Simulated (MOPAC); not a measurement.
# C2H4FI (1-fluoro-2-iodoethane): PM6-D3, part 2 of 2

MOPAC 23.2.5.

## 3. The doublet cation: a single-point energy at PM6-D3

Input file c2h4fi.mop:

```
PM6-D3 CHARGE=1 1SCF UHF DISP THREADS=1 AUX(PRECISION=6)
job C2H4FI

F -0.742804 1 1.221762 1 -1.206928 1
C 0.013655 1 0.140881 1 -0.813274 1
C -0.093043 1 0.020351 1 0.693178 1
I 1.075723 1 -1.654685 1 1.373992 1
H -0.394584 1 -0.743071 1 -1.344731 1
H 1.050242 1 0.337050 1 -1.156166 1
H 0.283425 1 0.915968 1 1.216418 1
H -1.130233 1 -0.145448 1 1.031235 1
```

On the command line:

```bash
mopac c2h4fi.mop
```

c2h4fi.out:

```text
MOPAC v23.2.5
PM6-D3 CALCULATION RESULTS

 *  PM6-D3     - CORRECT DISPERSION USING D3 METHOD
 *  UHF        - UNRESTRICTED HARTREE-FOCK CALCULATION
 *
 *
 *
 *                 CHARGE ON SYSTEM = +1
 *
 *
 *
 *  1SCF       - DO 1 SCF AND THEN STOP
 *  THREADS=1  - MULTI-THREADING NOT USED
 *  AUX        - OUTPUT AUXILIARY INFORMATION
 *  DISP       - PRINT DISPERSION AND HYDROGEN BOND ENERGIES
PM6-D3 CHARGE=1 1SCF UHF DISP THREADS=1 AUX(PRECISION=6)
 job C2H4FI

   ATOM   CHEMICAL          X               Y               Z
  NUMBER   SYMBOL      (ANGSTROMS)     (ANGSTROMS)     (ANGSTROMS)

     1       F         -0.74280400  *   1.22176200  *  -1.20692800  *
     2       C          0.01365500  *   0.14088100  *  -0.81327400  *
     3       C         -0.09304300  *   0.02035100  *   0.69317800  *
     4       I          1.07572300  *  -1.65468500  *   1.37399200  *
     5       H         -0.39458400  *  -0.74307100  *  -1.34473100  *
     6       H          1.05024200  *   0.33705000  *  -1.15616600  *
     7       H          0.28342500  *   0.91596800  *   1.21641800  *
     8       H         -1.13023300  *  -0.14544800  *   1.03123500  *

          CARTESIAN COORDINATES

    NO.       ATOM           X           Y           Z

     1         F         -0.7428      1.2218     -1.2069
     2         C          0.0137      0.1409     -0.8133
     3         C         -0.0930      0.0204      0.6932
     4         I          1.0757     -1.6547      1.3740
     5         H         -0.3946     -0.7431     -1.3447
     6         H          1.0502      0.3371     -1.1562
     7         H          0.2834      0.9160      1.2164
     8         H         -1.1302     -0.1454      1.0312

           Empirical Formula: C2 H4 F I  =     8 atoms

      MOLECULAR POINT GROUP   :   Cs

          UHF CALCULATION, NO. OF ALPHA ELECTRONS =   13
                           NO. OF BETA  ELECTRONS =   12

 -------------------------------------------------------------------------------
 PM6-D3 CHARGE=1 1SCF UHF DISP THREADS=1 AUX(PRECISION=6)
 job C2H4FI

     1SCF WAS SPECIFIED, SO BFGS WAS NOT USED
     SCF FIELD WAS ACHIEVED

                              PM6-D3 CALCULATION

          FINAL HEAT OF FORMATION =        178.55017 KCAL/MOL =     747.05393 KJ/MOL

          TOTAL ENERGY            =     -23282.97987 KCAL/MOL = ELECTRONIC ENERGY + CORE-CORE REPULSION
          ENERGY OF ATOMS         =      23463.21706 KCAL/MOL
                              SUM =        180.23719 KCAL/MOL
          DISPERSION ENERGY       =         -1.68701 KCAL/MOL
                              SUM =        178.55017 KCAL/MOL = FINAL HEAT OF FORMATION

          TOTAL ENERGY            =      -1009.64557 EV
          ELECTRONIC ENERGY       =      -2539.00476 EV
          CORE-CORE REPULSION     =       1529.35919 EV
          COSMO AREA              =        117.65 SQUARE ANGSTROMS
          COSMO VOLUME            =        105.83 CUBIC ANGSTROMS

          IONIZATION POTENTIAL    =         16.365667 EV
          ALPHA SOMO LUMO (EV)    =        -17.237 -7.265
          BETA  SOMO LUMO (EV)    =        -16.366 -9.254
          NO. OF ALPHA ELECTRONS  =         13
          NO. OF BETA  ELECTRONS  =         12
          MOLECULAR WEIGHT        =        173.9565         POINT GROUP:  Cs

          MOLECULAR DIMENSIONS (Angstroms)

            Atom       Atom       Distance
            I     4    F     1     4.27108
            H     8    H     6     3.04236
            H     7    H     5     2.89886

          SCF CALCULATIONS        =          1

          WALL-CLOCK TIME         =      0.031 SECONDS
          COMPUTATION TIME        =      0.029 SECONDS

   ATOM   CHEMICAL          X               Y               Z
  NUMBER   SYMBOL      (ANGSTROMS)     (ANGSTROMS)     (ANGSTROMS)

     1       F         -0.74280400  *   1.22176200  *  -1.20692800  *
     2       C          0.01365500  *   0.14088100  *  -0.81327400  *
     3       C         -0.09304300  *   0.02035100  *   0.69317800  *
     4       I          1.07572300  *  -1.65468500  *   1.37399200  *
     5       H         -0.39458400  *  -0.74307100  *  -1.34473100  *
     6       H          1.05024200  *   0.33705000  *  -1.15616600  *
     7       H          0.28342500  *   0.91596800  *   1.21641800  *
     8       H         -1.13023300  *  -0.14544800  *   1.03123500  *

                             CARTESIAN COORDINATES

   1    F       -0.742804000     1.221762000    -1.206928000
   2    C        0.013655000     0.140881000    -0.813274000
   3    C       -0.093043000     0.020351000     0.693178000
   4    I        1.075723000    -1.654685000     1.373992000
   5    H       -0.394584000    -0.743071000    -1.344731000
   6    H        1.050242000     0.337050000    -1.156166000
   7    H        0.283425000     0.915968000     1.216418000
   8    H       -1.130233000    -0.145448000     1.031235000

           Empirical Formula: C2 H4 F I  =     8 atoms

      MOLECULAR POINT GROUP   :   Cs

          ALPHA EIGENVALUES
 -45.80194 -33.01280 -28.78273 -26.99434 -22.40460 -21.38779 -20.99077 -20.56575
 -18.75646 -18.46837 -18.29236 -17.26563 -17.23653  -7.26475  -1.97586  -1.30494
  -0.64392  -0.00470   0.58236   0.85907  93.09613  93.10012  93.75652  94.47907
  94.67903

           BETA EIGENVALUES
 -45.82443 -32.84083 -27.23271 -23.41081 -22.18168 -21.27555 -20.79665 -20.06769
 -18.38064 -17.79833 -17.27077 -16.36567  -9.25429  -7.09041  -2.02401  -1.31776
  -0.65206  -0.00073   0.58232   0.85846  95.00362  95.10716  95.13187  95.53070
  95.57352

              NET ATOMIC CHARGES AND DIPOLE CONTRIBUTIONS

  ATOM NO.   TYPE          CHARGE      No. of ELECS.   s-Pop       p-Pop       d-Pop
    1          F          -0.096445        7.0964     1.97535     5.12109
    2          C          -0.122093        4.1221     1.12788     2.99421
    3          C          -0.228872        4.2289     1.12859     3.10028
    4          I           0.651836        6.3482     1.97507     4.36686     0.00623
    5          H           0.171434        0.8286     0.82857
    6          H           0.172805        0.8272     0.82720
    7          H           0.225709        0.7743     0.77429
    8          H           0.225626        0.7744     0.77437
 DIPOLE           X         Y         Z       TOTAL
 POINT-CHG.     0.088    -0.255     0.811     0.854
 HYBRID         0.307    -0.488     0.464     0.740
 SUM            0.395    -0.743     1.274     1.527

          ATOMIC ORBITAL ELECTRON POPULATIONS

     Atom    s        px        py        pz      x^2-y^2     xz        z^2       yz        xy
    1  F   1.97535   1.74176   1.47453   1.90481
    2  C   1.12788   1.09005   1.00174   0.90242
    3  C   1.12859   1.08358   0.93179   1.08491
    4  I   1.97507   1.22763   1.23873   1.90050   0.00113   0.00062   0.00094   0.00116   0.00237
    5  H   0.82857
    6  H   0.82720
    7  H   0.77429
    8  H   0.77437

                    (SZ)    =    0.500000
                    (S**2)  =    0.788022

          ATOMIC ORBITAL SPIN POPULATIONS

    Atom   Total    s     px     py     pz   x^2-y^2  xz     z^2    yz     xy
         Atomic
    1  F -0.0089  0.000 -0.002 -0.004 -0.003
    2  C  0.0066  0.000  0.001  0.001  0.004
    3  C -0.1611 -0.005 -0.044 -0.097 -0.016
    4  I  1.1338  0.011  0.624  0.455  0.044 -0.000 -0.000 -0.000 -0.000 -0.000
    5  H -0.0003 -0.000
    6  H -0.0003 -0.000
    7  H  0.0159  0.016
    8  H  0.0143  0.014

 *                    *
 * JOB ENDED NORMALLY *
 *                    *

 TOTAL JOB TIME:             0.04 SECONDS

 == MOPAC DONE ==
```

Run time: 0.06 s. Hardware: 1 thread of Arm Neoverse V1, shared host.

## 4. Summary of results

The summary covers parts 1 to 2.

At PM6-D3:

| quantity | value |
| --- | --- |
| run 2, PM6-D3: heat of formation | -44.9 kcal/mol |
| run 2, PM6-D3: lowest harmonic wavenumber | 87 cm⁻¹ |
| run 2, PM6-D3: highest harmonic wavenumber | 2731 cm⁻¹ |
| run 2, PM6-D3: zero-point energy | 138.2 kJ/mol |
| doublet cation: total energy | -37.10379 Eh |
| doublet cation: HOMO energy (over α and β) | -16.37 eV |
| doublet cation: LUMO energy (over α and β) | -9.25 eV |
| doublet cation: dispersion energy | -7.06 kJ/mol |
| doublet cation: heat of formation | 178.6 kcal/mol |
| doublet cation: ⟨S²⟩ | 0.788 |
| vertical ionisation energy (to the doublet cation) | 9.691 eV |

Removing an electron at fixed nuclei costs 9.69 eV (935 kJ/mol). All 18 modes (run 2, PM6-D3) are real, so the shape is a minimum at this level.
